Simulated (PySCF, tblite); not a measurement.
# C₃H₉Ge+: changes of charge, part 4 of 4

tblite 0.8.0 and PySCF 2.14.0. Atoms count from 0. The steps go on from the part before.

## Step 34: Changes of charge: PBE0-D3(BJ)/pcseg-2

This step combines the energies above: geometries from PBE0-D3(BJ)/def2-SVP, zero-point and thermal terms from GFN2-xTB.

Job settings and geometry (Å):

```
{"job": {"kind": "rx", "dirs": [-1], "geom": {"xc": "PBE0", "basis": "def2-SVP", "d3": "d3bj", "grid": 1}, "level": {"xc": "PBE0", "basis": "pcseg-2", "d3": "d3bj"}}, "charge": 1, "multiplicity": 1}
C     -1.374089     1.288086     0.085571
Ge     0.008761    -0.029695     0.092999
C      1.807305     0.541307     0.391984
C     -0.424032    -1.862854    -0.218157
H     -1.140905     2.054078    -0.673391
H     -1.383631     1.801674     1.062329
H     -2.360614     0.850105    -0.114286
H      2.099489     1.226096    -0.422961
H      2.506354    -0.304064     0.433443
H      1.853422     1.118364     1.330606
H     -0.755847    -1.962074    -1.267526
H      0.432010    -2.526524    -0.040657
H     -1.278495    -2.153995     0.414494
```

Output (the driver's rows laid out field by field):

```text
ionisation and electron attachment, PBE0-D3(BJ)/pcseg-2 // PBE0-D3(BJ)/def2-SVP

row 1
  change                  reduction
  charge                  0
  multiplicity            2
  vertical_ev             5.6927
  vertical_s2             0.755
  formula                 C3H9Ge
  smiles                  [CH3][Ge]([CH3])[CH3]
  kept                    yes
  pieces                  1
  point_group             C1
  adiabatic_electronic_ev 6.2992
  adiabatic_ev            6.2432
  free_energy_ev          6.2425
  s2                      0.752
  bonds_moved             1 3 1.909 1.967; 0 1 1.91 1.967; 1 2 1.911 1.967; 3 10 1.105 1.1
  spin_on                 1 Ge 0.852
  charge_moved            1 Ge -0.582
  vertical_back_ev        7.2921
  relaxation_parent_ev    0.9929
  relaxation_ion_ev       0.6065
  reorganisation_ev       1.5994
```

It took 1.7 min on 1 thread of Arm Neoverse N1, shared host; peak memory 0.74 GiB.

Energy taken up on oxidation, or given off on reduction (eV; adiabatic with zero-point energy):

```
                    change                product  vertical  adiabatic  free energy  reorganisation  ⟨S²⟩
reduction (multiplicity 2)  [CH3][Ge]([CH3])[CH3]      5.69       6.24         6.24            1.60  0.75
```

On reduction to multiplicity 2 charge changes most on Ge1 (-0.58 e); the spin sits on Ge1 (0.85); the bond Ge1–C3 goes from 1.909 to 1.967 Å.

## Step 35: Single point (C₃H₉Ge+): PBE0-D3(BJ)/def2-SV(P)

Geometry: PBE0-D3(BJ)/def2-SVP.

Settings changed since step 34:

```diff
@@ -1,2 +1,2 @@
-{"job": {"kind": "rx", "dirs": [-1], "geom": {"xc": "PBE0", "basis": "def2-SVP", "d3": "d3bj", "grid": 1}, "level": {"xc": "PBE0", "basis": "pcseg-2", "d3": "d3bj"}}, "charge": 1, "multiplicity": 1}
+{"job": {"kind": "sp", "xc": "PBE0", "basis": "def2-SV(P)", "d3": "d3bj", "grid": 2}, "charge": 1, "multiplicity": 1}
 C     -1.374089     1.288086     0.085571
```

The program printed:

```text
coarse grid: 45208 points
cycle   1  E = -2195.6374163782  dE = -2.891e-01  |g| = 5.759e-01  |ddm| = 3.330e+00
cycle   2  E = -2195.6194679298  dE =  1.795e-02  |g| = 6.862e-01  |ddm| = 1.249e+00
cycle   3  E = -2195.7049133276  dE = -8.545e-02  |g| = 1.902e-02  |ddm| = 6.348e-01
cycle   4  E = -2195.7049434625  dE = -3.013e-05  |g| = 1.000e-02  |ddm| = 2.507e-02
cycle   5  E = -2195.7049694011  dE = -2.594e-05  |g| = 1.445e-03  |ddm| = 1.051e-02
cycle   6  E = -2195.7049698064  dE = -4.052e-07  |g| = 4.053e-04  |ddm| = 2.107e-03
final grid: 95016 points
cycle   7  E = -2195.7049408430  dE = -2.281e-08  |g| = 3.801e-04  |ddm| = 1.059e-03
cycle   8  E = -2195.7049408478  dE = -4.764e-09  |g| = 3.725e-04  |ddm| = 7.886e-04
cycle   9  E = -2195.7049408821  dE = -3.437e-08  |g| = 2.533e-05  |ddm| = 3.616e-04
cycle  10  E = -2195.7049408823  dE = -1.360e-10  |g| = 4.243e-06  |ddm| = 2.860e-05
converged SCF energy = -2195.7049408823
```

Run time: 5.3 s. Hardware: 1 thread of Arm Neoverse N1, shared host; peak memory 0.55 GiB.

## Step 36: Single point (C3H9Ge radical): PBE0-D3(BJ)/def2-SV(P)

Geometry: PBE0-D3(BJ)/def2-SVP, that of another charge or spin state.

Settings changed since step 35:

```diff
@@ -1,2 +1,2 @@
-{"job": {"kind": "sp", "xc": "PBE0", "basis": "def2-SV(P)", "d3": "d3bj", "grid": 2}, "charge": 1, "multiplicity": 1}
+{"job": {"kind": "sp", "xc": "PBE0", "basis": "def2-SV(P)", "d3": "d3bj", "grid": 2}, "charge": 0, "multiplicity": 2}
 C     -1.374089     1.288086     0.085571
```

The program printed:

```text
final grid: 95016 points
cycle   1  E = -2195.8966401146  dE = -1.131e-02  |g| = 2.018e-01  |ddm| = 6.848e-01
cycle   2  E = -2195.8976509601  dE = -1.011e-03  |g| = 2.304e-01  |ddm| = 5.253e-01
cycle   3  E = -2195.9151197681  dE = -1.747e-02  |g| = 1.512e-02  |ddm| = 2.263e-01
cycle   4  E = -2195.9152510231  dE = -1.313e-04  |g| = 2.041e-03  |ddm| = 2.160e-02
cycle   5  E = -2195.9152540150  dE = -2.992e-06  |g| = 1.288e-03  |ddm| = 3.945e-03
cycle   6  E = -2195.9152551216  dE = -1.107e-06  |g| = 3.265e-04  |ddm| = 1.926e-03
cycle   7  E = -2195.9152552466  dE = -1.251e-07  |g| = 5.623e-05  |ddm| = 8.309e-04
cycle   8  E = -2195.9152552507  dE = -4.051e-09  |g| = 2.759e-05  |ddm| = 1.649e-04
converged SCF energy = -2195.9152552507
```

Run time: 7.5 s. Hardware: 1 thread of Arm Neoverse N1, shared host; peak memory 0.55 GiB.

## Step 37: Single point (C₃H₉Ge+): PBE0-D3(BJ)/def2-SV(P)

Geometry: PBE0-D3(BJ)/def2-SVP, that of another charge or spin state.

Job settings and geometry (Å):

```
{"job": {"kind": "sp", "xc": "PBE0", "basis": "def2-SV(P)", "d3": "d3bj", "grid": 2}, "charge": 1, "multiplicity": 1}
C     -1.286222     1.310885    -0.200903
Ge     0.227437     0.110115    -0.569896
C      1.683190     0.477076     0.700751
C     -0.357713    -1.758346    -0.380418
H     -1.007905     2.360128    -0.376897
H     -1.594962     1.204574     0.852769
H     -2.145440     1.065566    -0.841950
H      2.021217     1.520465     0.621755
H      2.542145    -0.184700     0.517921
H      1.323398     0.304285     1.729311
H     -1.177244    -1.984401    -1.078045
H      0.472528    -2.450865    -0.581743
H     -0.717026    -1.933395     0.647701
```

The program printed:

```text
coarse grid: 45208 points
cycle   1  E = -2195.5874083002  dE = -3.587e-01  |g| = 5.934e-01  |ddm| = 3.317e+00
cycle   2  E = -2195.5401589582  dE =  4.725e-02  |g| = 7.772e-01  |ddm| = 1.441e+00
cycle   3  E = -2195.6690921397  dE = -1.289e-01  |g| = 2.277e-02  |ddm| = 7.784e-01
cycle   4  E = -2195.6692345202  dE = -1.424e-04  |g| = 1.115e-02  |ddm| = 4.322e-02
cycle   5  E = -2195.6692685576  dE = -3.404e-05  |g| = 2.694e-03  |ddm| = 1.362e-02
cycle   6  E = -2195.6692703618  dE = -1.804e-06  |g| = 6.551e-04  |ddm| = 2.854e-03
final grid: 95016 points
cycle   7  E = -2195.6692797503  dE = -1.590e-08  |g| = 6.502e-04  |ddm| = 1.272e-03
cycle   8  E = -2195.6692797375  dE =  1.287e-08  |g| = 6.666e-04  |ddm| = 9.937e-04
cycle   9  E = -2195.6692798311  dE = -9.362e-08  |g| = 5.153e-05  |ddm| = 5.385e-04
cycle  10  E = -2195.6692798317  dE = -5.825e-10  |g| = 5.063e-06  |ddm| = 5.034e-05
converged SCF energy = -2195.6692798317
```

Wall time 4.5 s (1 thread of Arm Neoverse N1, shared host); peak memory 0.55 GiB.

## Step 38: Single point (C3H9Ge radical, [CH3][Ge]([CH3])[CH3]): PBE0-D3(BJ)/def2-SV(P)

Geometry: PBE0-D3(BJ)/def2-SVP.

Settings changed since step 37:

```diff
@@ -1,2 +1,2 @@
-{"job": {"kind": "sp", "xc": "PBE0", "basis": "def2-SV(P)", "d3": "d3bj", "grid": 2}, "charge": 1, "multiplicity": 1}
+{"job": {"kind": "sp", "xc": "PBE0", "basis": "def2-SV(P)", "d3": "d3bj", "grid": 2}, "charge": 0, "multiplicity": 2}
 C     -1.286222     1.310885    -0.200903
```

The program printed:

```text
final grid: 95016 points
cycle   1  E = -2195.9187414164  dE = -1.525e-02  |g| = 2.003e-01  |ddm| = 7.225e-01
cycle   2  E = -2195.9209318577  dE = -2.190e-03  |g| = 2.233e-01  |ddm| = 5.300e-01
cycle   3  E = -2195.9379297499  dE = -1.700e-02  |g| = 1.540e-02  |ddm| = 2.218e-01
cycle   4  E = -2195.9380669601  dE = -1.372e-04  |g| = 1.921e-03  |ddm| = 2.218e-02
cycle   5  E = -2195.9380692808  dE = -2.321e-06  |g| = 1.096e-03  |ddm| = 3.834e-03
cycle   6  E = -2195.9380700133  dE = -7.325e-07  |g| = 2.816e-04  |ddm| = 1.635e-03
cycle   7  E = -2195.9380700918  dE = -7.856e-08  |g| = 4.749e-05  |ddm| = 6.845e-04
cycle   8  E = -2195.9380700958  dE = -3.989e-09  |g| = 1.279e-05  |ddm| = 1.544e-04
converged SCF energy = -2195.9380700958
```

Wall time 7.2 s (1 thread of Arm Neoverse N1, shared host); peak memory 0.55 GiB.

## Step 39: Changes of charge: PBE0-D3(BJ)/def2-SV(P)

This step combines the energies above: geometries from PBE0-D3(BJ)/def2-SVP, zero-point and thermal terms from GFN2-xTB.

Job settings and geometry (Å):

```
{"job": {"kind": "rx", "dirs": [-1], "geom": {"xc": "PBE0", "basis": "def2-SVP", "d3": "d3bj", "grid": 1}, "level": {"xc": "PBE0", "basis": "def2-SV(P)", "d3": "d3bj"}}, "charge": 1, "multiplicity": 1}
C     -1.374089     1.288086     0.085571
Ge     0.008761    -0.029695     0.092999
C      1.807305     0.541307     0.391984
C     -0.424032    -1.862854    -0.218157
H     -1.140905     2.054078    -0.673391
H     -1.383631     1.801674     1.062329
H     -2.360614     0.850105    -0.114286
H      2.099489     1.226096    -0.422961
H      2.506354    -0.304064     0.433443
H      1.853422     1.118364     1.330606
H     -0.755847    -1.962074    -1.267526
H      0.432010    -2.526524    -0.040657
H     -1.278495    -2.153995     0.414494
```

Output (the driver's rows laid out field by field):

```text
ionisation and electron attachment, PBE0-D3(BJ)/def2-SV(P) // PBE0-D3(BJ)/def2-SVP

row 1
  change                  reduction
  charge                  0
  multiplicity            2
  vertical_ev             5.7229
  vertical_s2             0.755
  formula                 C3H9Ge
  smiles                  [CH3][Ge]([CH3])[CH3]
  kept                    yes
  pieces                  1
  point_group             C1
  adiabatic_electronic_ev 6.3438
  adiabatic_ev            6.2878
  free_energy_ev          6.2871
  s2                      0.751
  bonds_moved             1 3 1.909 1.967; 0 1 1.91 1.967; 1 2 1.911 1.967; 3 10 1.105 1.1
  spin_on                 1 Ge 0.859
  charge_moved            1 Ge -0.582
  vertical_back_ev        7.3142
  relaxation_parent_ev    0.9704
  relaxation_ion_ev       0.6208
  reorganisation_ev       1.5912
```

Run time: 25 s. Hardware: 1 thread of Arm Neoverse N1, shared host; peak memory 0.55 GiB.

Energy taken up on oxidation, or given off on reduction (eV; adiabatic with zero-point energy):

| change | product | vertical | adiabatic | free energy | reorganisation | ⟨S²⟩ |
| --- | --- | --- | --- | --- | --- | --- |
| reduction (multiplicity 2) | [CH3][Ge]([CH3])[CH3] | 5.72 | 6.29 | 6.29 | 1.59 | 0.75 |

On reduction to multiplicity 2 charge changes most on Ge1 (-0.58 e); the spin sits on Ge1 (0.86); the bond Ge1–C3 goes from 1.909 to 1.967 Å.

## Step 40: Single point (C₃H₉Ge+): PBE0-D3(BJ)/6-31G

Geometry: PBE0-D3(BJ)/def2-SVP.

Settings changed since step 39:

```diff
@@ -1,2 +1,2 @@
-{"job": {"kind": "rx", "dirs": [-1], "geom": {"xc": "PBE0", "basis": "def2-SVP", "d3": "d3bj", "grid": 1}, "level": {"xc": "PBE0", "basis": "def2-SV(P)", "d3": "d3bj"}}, "charge": 1, "multiplicity": 1}
+{"job": {"kind": "sp", "xc": "PBE0", "basis": "6-31G", "d3": "d3bj", "grid": 2}, "charge": 1, "multiplicity": 1}
 C     -1.374089     1.288086     0.085571
```

The program printed:

```text
coarse grid: 45208 points
cycle   1  E = -2195.6549421434  dE = -2.930e-01  |g| = 4.222e-01  |ddm| = 3.009e+00
cycle   2  E = -2195.6547372855  dE =  2.049e-04  |g| = 4.517e-01  |ddm| = 1.053e+00
cycle   3  E = -2195.7077177770  dE = -5.298e-02  |g| = 3.361e-02  |ddm| = 4.782e-01
cycle   4  E = -2195.7078335279  dE = -1.158e-04  |g| = 7.835e-03  |ddm| = 3.205e-02
cycle   5  E = -2195.7078481183  dE = -1.459e-05  |g| = 1.524e-03  |ddm| = 7.853e-03
cycle   6  E = -2195.7078486247  dE = -5.064e-07  |g| = 2.287e-04  |ddm| = 2.587e-03
final grid: 95016 points
cycle   7  E = -2195.7078424242  dE = -1.736e-08  |g| = 2.060e-04  |ddm| = 7.151e-04
cycle   8  E = -2195.7078424251  dE = -9.550e-10  |g| = 2.091e-04  |ddm| = 4.651e-04
cycle   9  E = -2195.7078424343  dE = -9.198e-09  |g| = 2.002e-05  |ddm| = 1.946e-04
converged SCF energy = -2195.7078424343
```

Wall time 3.3 s (1 thread of Arm Neoverse N1, shared host); peak memory 0.55 GiB.

## Step 41: Single point (C₃H₉Ge radical): PBE0-D3(BJ)/6-31G

Geometry: PBE0-D3(BJ)/def2-SVP, that of another charge or spin state.

Settings changed since step 40:

```diff
@@ -1,2 +1,2 @@
-{"job": {"kind": "sp", "xc": "PBE0", "basis": "6-31G", "d3": "d3bj", "grid": 2}, "charge": 1, "multiplicity": 1}
+{"job": {"kind": "sp", "xc": "PBE0", "basis": "6-31G", "d3": "d3bj", "grid": 2}, "charge": 0, "multiplicity": 2}
 C     -1.374089     1.288086     0.085571
```

The program printed:

```text
final grid: 95016 points
cycle   1  E = -2195.9019239274  dE = -1.551e-02  |g| = 1.587e-01  |ddm| = 7.546e-01
cycle   2  E = -2195.9062602072  dE = -4.336e-03  |g| = 1.620e-01  |ddm| = 5.046e-01
cycle   3  E = -2195.9146802072  dE = -8.420e-03  |g| = 1.065e-02  |ddm| = 1.825e-01
cycle   4  E = -2195.9147772329  dE = -9.703e-05  |g| = 1.249e-03  |ddm| = 2.578e-02
cycle   5  E = -2195.9147800071  dE = -2.774e-06  |g| = 7.872e-04  |ddm| = 5.121e-03
cycle   6  E = -2195.9147804199  dE = -4.128e-07  |g| = 2.284e-04  |ddm| = 1.115e-03
cycle   7  E = -2195.9147804728  dE = -5.297e-08  |g| = 3.444e-05  |ddm| = 5.455e-04
cycle   8  E = -2195.9147804744  dE = -1.584e-09  |g| = 2.721e-05  |ddm| = 1.164e-04
converged SCF energy = -2195.9147804744
```

It took 5.4 s on 1 thread of Arm Neoverse N1, shared host; peak memory 0.55 GiB.

## Step 42: Single point (C₃H₉Ge+): PBE0-D3(BJ)/6-31G

Geometry: PBE0-D3(BJ)/def2-SVP, that of another charge or spin state.

Job settings and geometry (Å):

```
{"job": {"kind": "sp", "xc": "PBE0", "basis": "6-31G", "d3": "d3bj", "grid": 2}, "charge": 1, "multiplicity": 1}
C     -1.286222     1.310885    -0.200903
Ge     0.227437     0.110115    -0.569896
C      1.683190     0.477076     0.700751
C     -0.357713    -1.758346    -0.380418
H     -1.007905     2.360128    -0.376897
H     -1.594962     1.204574     0.852769
H     -2.145440     1.065566    -0.841950
H      2.021217     1.520465     0.621755
H      2.542145    -0.184700     0.517921
H      1.323398     0.304285     1.729311
H     -1.177244    -1.984401    -1.078045
H      0.472528    -2.450865    -0.581743
H     -0.717026    -1.933395     0.647701
```

The program printed:

```text
coarse grid: 45208 points
cycle   1  E = -2195.6087135842  dE = -3.678e-01  |g| = 4.431e-01  |ddm| = 2.989e+00
cycle   2  E = -2195.5872741657  dE =  2.144e-02  |g| = 5.463e-01  |ddm| = 1.256e+00
cycle   3  E = -2195.6738575386  dE = -8.658e-02  |g| = 3.263e-02  |ddm| = 6.366e-01
cycle   4  E = -2195.6739916865  dE = -1.341e-04  |g| = 8.689e-03  |ddm| = 3.556e-02
cycle   5  E = -2195.6740079872  dE = -1.630e-05  |g| = 1.920e-03  |ddm| = 8.904e-03
cycle   6  E = -2195.6740087092  dE = -7.221e-07  |g| = 2.885e-04  |ddm| = 2.818e-03
final grid: 95016 points
cycle   7  E = -2195.6740342553  dE = -2.665e-08  |g| = 2.528e-04  |ddm| = 9.041e-04
cycle   8  E = -2195.6740342594  dE = -4.114e-09  |g| = 2.416e-04  |ddm| = 5.637e-04
cycle   9  E = -2195.6740342691  dE = -9.658e-09  |g| = 1.414e-05  |ddm| = 2.142e-04
converged SCF energy = -2195.6740342691
```

Wall time 3.3 s (1 thread of Arm Neoverse N1, shared host); peak memory 0.55 GiB.

## Step 43: Single point (C₃H₉Ge radical, [CH3][Ge]([CH3])[CH3]): PBE0-D3(BJ)/6-31G

Geometry: PBE0-D3(BJ)/def2-SVP.

Settings changed since step 42:

```diff
@@ -1,2 +1,2 @@
-{"job": {"kind": "sp", "xc": "PBE0", "basis": "6-31G", "d3": "d3bj", "grid": 2}, "charge": 1, "multiplicity": 1}
+{"job": {"kind": "sp", "xc": "PBE0", "basis": "6-31G", "d3": "d3bj", "grid": 2}, "charge": 0, "multiplicity": 2}
 C     -1.286222     1.310885    -0.200903
```

The program printed:

```text
final grid: 95016 points
cycle   1  E = -2195.9246768185  dE = -1.904e-02  |g| = 1.571e-01  |ddm| = 7.444e-01
cycle   2  E = -2195.9297221441  dE = -5.045e-03  |g| = 1.544e-01  |ddm| = 4.829e-01
cycle   3  E = -2195.9378022972  dE = -8.080e-03  |g| = 1.057e-02  |ddm| = 1.698e-01
cycle   4  E = -2195.9378953624  dE = -9.307e-05  |g| = 1.415e-03  |ddm| = 2.444e-02
cycle   5  E = -2195.9378969029  dE = -1.541e-06  |g| = 1.093e-03  |ddm| = 3.983e-03
cycle   6  E = -2195.9378976294  dE = -7.265e-07  |g| = 1.449e-04  |ddm| = 1.434e-03
cycle   7  E = -2195.9378976689  dE = -3.947e-08  |g| = 3.414e-05  |ddm| = 5.876e-04
cycle   8  E = -2195.9378976711  dE = -2.222e-09  |g| = 1.001e-05  |ddm| = 1.238e-04
converged SCF energy = -2195.9378976711
```

Wall time 5.3 s (1 thread of Arm Neoverse N1, shared host); peak memory 0.55 GiB.

## Step 44: Changes of charge: PBE0-D3(BJ)/6-31G

This step combines the energies above: geometries from PBE0-D3(BJ)/def2-SVP, zero-point and thermal terms from GFN2-xTB.

Job settings and geometry (Å):

```
{"job": {"kind": "rx", "dirs": [-1], "geom": {"xc": "PBE0", "basis": "def2-SVP", "d3": "d3bj", "grid": 1}, "level": {"xc": "PBE0", "basis": "6-31G", "d3": "d3bj"}}, "charge": 1, "multiplicity": 1}
C     -1.374089     1.288086     0.085571
Ge     0.008761    -0.029695     0.092999
C      1.807305     0.541307     0.391984
C     -0.424032    -1.862854    -0.218157
H     -1.140905     2.054078    -0.673391
H     -1.383631     1.801674     1.062329
H     -2.360614     0.850105    -0.114286
H      2.099489     1.226096    -0.422961
H      2.506354    -0.304064     0.433443
H      1.853422     1.118364     1.330606
H     -0.755847    -1.962074    -1.267526
H      0.432010    -2.526524    -0.040657
H     -1.278495    -2.153995     0.414494
```

Output (the driver's rows laid out field by field):

```text
ionisation and electron attachment, PBE0-D3(BJ)/6-31G // PBE0-D3(BJ)/def2-SVP

row 1
  change                  reduction
  charge                  0
  multiplicity            2
  vertical_ev             5.6311
  vertical_s2             0.754
  formula                 C3H9Ge
  smiles                  [CH3][Ge]([CH3])[CH3]
  kept                    yes
  pieces                  1
  point_group             C1
  adiabatic_electronic_ev 6.2601
  adiabatic_ev            6.2041
  free_energy_ev          6.2035
  s2                      0.751
  bonds_moved             1 3 1.909 1.967; 0 1 1.91 1.967; 1 2 1.911 1.967; 3 10 1.105 1.1
  spin_on                 1 Ge 0.865
  charge_moved            1 Ge -0.569
  vertical_back_ev        7.1801
  relaxation_parent_ev    0.92
  relaxation_ion_ev       0.6291
  reorganisation_ev       1.5491
```

It took 18 s on 1 thread of Arm Neoverse N1, shared host; peak memory 0.55 GiB.

Energy taken up on oxidation, or given off on reduction (eV; adiabatic with zero-point energy):

| change | product | vertical | adiabatic | free energy | reorganisation | ⟨S²⟩ |
| --- | --- | --- | --- | --- | --- | --- |
| reduction (multiplicity 2) | [CH3][Ge]([CH3])[CH3] | 5.63 | 6.20 | 6.20 | 1.55 | 0.75 |

On reduction to multiplicity 2 charge changes most on Ge1 (-0.57 e); the spin sits on Ge1 (0.86); the bond Ge1–C3 goes from 1.909 to 1.967 Å.

## Step 45: Outcome

What follows sums up all 4 parts.

```
                                                          quantity                                value
                         strongest single infrared mode (GFN2-xTB)                 795 cm⁻¹, 130 km/mol
                                      zero-point energy (GFN2-xTB)                        65.0 kcal/mol
                                                       point group                                   C1
                              rotational constants (main isotopes)                 5.34, 5.13, 2.75 GHz
 energy given off on adding an electron (PBE0-D3(BJ)/ma-def2-TZVP)  vertical 5.69 eV, adiabatic 6.25 eV
         energy given off on adding an electron (LDA/ma-def2-TZVP)  vertical 5.74 eV, adiabatic 6.18 eV
 energy given off on adding an electron (TPSS-D3(BJ)/ma-def2-TZVP)  vertical 5.67 eV, adiabatic 6.26 eV
energy given off on adding an electron (wB97X-D3(BJ)/ma-def2-TZVP)  vertical 5.60 eV, adiabatic 6.23 eV
      energy given off on adding an electron (PBE0-D3(BJ)/pcseg-2)  vertical 5.69 eV, adiabatic 6.24 eV
   energy given off on adding an electron (PBE0-D3(BJ)/def2-SV(P))  vertical 5.72 eV, adiabatic 6.29 eV
        energy given off on adding an electron (PBE0-D3(BJ)/6-31G)  vertical 5.63 eV, adiabatic 6.20 eV
```

The lowest mode is imaginary (55i cm⁻¹), so the xTB geometry is not a minimum. The strongest single mode, at 795 cm⁻¹, is spread over several atoms, H11, H12, C3, H8 among them. GFN2-xTB is a fitted tight-binding method: band positions and strengths are rough. Its intensities can rank the bands wrongly. Relaxing lowered the energy by 0.150 eV in 4 steps; the close pair that moved most is Ge1–C3, from 1.982 to 1.909 Å (PBE0/def2-SVP). Steps that list no spin-orbit terms leave them out, which matters at and beside the heavy atoms. At PBE0-D3(BJ)/ma-def2-TZVP, relaxation with the zero-point term after reduction moves the energy given off from 5.69 eV (vertical) to 6.25 eV (adiabatic, with zero-point energy).
